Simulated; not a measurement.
# BeB: one candidate structure

Where does BeB go from the start given, ScGa type (Cmcm, No. 63)?

Method: DFT PBE, scalar-relativistic, plane waves, PAW.

### 1 The structure to begin with

The structure is orthorhombic, space group Cmcm (No. 63). Conventional cell: a = 2.916 Å, b = 7.399 Å, c = 2.824 Å, α = 90.00°, β = 90.00°, γ = 90.00°. Around Be (site symmetry m2m) lie 7 B at 2.06 to 2.19 Å. B (site symmetry m2m) has 2 B at 1.87 Å and 7 Be at 2.06 to 2.19 Å as nearest neighbours.

Structure file:

```cif
data_structure
_symmetry_space_group_name_H-M 'Cmcm'
_symmetry_Int_Tables_number 63
_cell_length_a 2.9161
_cell_length_b 7.3990
_cell_length_c 2.8240
_cell_angle_alpha 90.000
_cell_angle_beta 90.000
_cell_angle_gamma 90.000
_cell_volume 60.93
loop_
_atom_site_label
_atom_site_type_symbol
_atom_site_symmetry_multiplicity
_atom_site_Wyckoff_symbol
_atom_site_fract_x
_atom_site_fract_y
_atom_site_fract_z
_atom_site_occupancy
Be1 Be 4 c 0.00000 0.13800 0.25000 1
B1 B 4 c 0.00000 0.41700 0.25000 1
```

This is candidate A: ScGa type (Cmcm, No. 63).

### 2 Probe: one point at the start (candidate A)

input.yaml

```yaml
crystal:
  lattice:
    - [1.4580548869, -3.6995151965, 0.0]
    - [1.4580548869, 3.6995151965, 0.0]
    - [0.0, 0.0, 2.8240297287]
  atoms:
    - { symbol: Be, position: [0.862, 0.138, 0.75] }
    - { symbol: Be, position: [0.138, 0.862, 0.25] }
    - { symbol: B, position: [0.583, 0.417, 0.75] }
    - { symbol: B, position: [0.417, 0.583, 0.25] }
basis:
  ecutwfc: 420
kpoints:
  mp_grid: { grid: [6, 6, 6] }
hamiltonian:
  xc: pbe
scf:
  occupations: { method: gaussian, width: 0.1 }
  lower_state_search: "off"
output:
  forces: true
  stress: true
  eigenvalues: true
```

Command:

```console
> dft run input.yaml --threads 1 --pin off --max-ram 2560MiB --backend cpu --events-out ev --progress --plain --runs-dir out
```

What it wrote, shortened:

```text
[...]
SCF converged after 6 iterations
Free energy (F): -496.189286 eV
[...]
E sigma→0 (E₀):  -496.187736 eV
Entropy (-TS):   -0.003099 eV (-0.775 meV/atom)
Fermi energy:    8.677722 eV
[...]
--- Forces (eV/Å), atoms counted from 1 ---
  atom   1  Be     0.00000000     0.25138154     0.00000000
  atom   2  Be     0.00000000    -0.25138154    -0.00000000
  atom   3  B      0.00000000     2.84784017     0.00000000
  atom   4  B      0.00000000    -2.84784017    -0.00000000
[...]
--- Stress (GPa, compression-positive) ---
        2.179045       0.000000      -0.000000
        0.000000     -35.597515      -0.000000
       -0.000000      -0.000000       7.363060
  P = ⅓ Tr σ = -8.6851 GPa (-86.851 kbar)
--- Band table (eV; the first three rows and the last of 52) ---
  k-point 0: bands = ["-4.9844", "3.1554", "4.9768", "7.0125", "7.8363", "10.9896", "14.1982", "14.2883", "15.4587"]
[...]
```

Wall time 0.65 s (1 thread of Intel Xeon 6975P-C (Granite Rapids), shared host); peak memory 0.32 GiB.

From the probe: pressure -8.7 GPa, largest force 2.85 eV/Å, gap on this mesh none (metal). Stress or forces are large, so a loose relaxation on a coarse mesh comes first.

(Continued in part 2 of 3.)
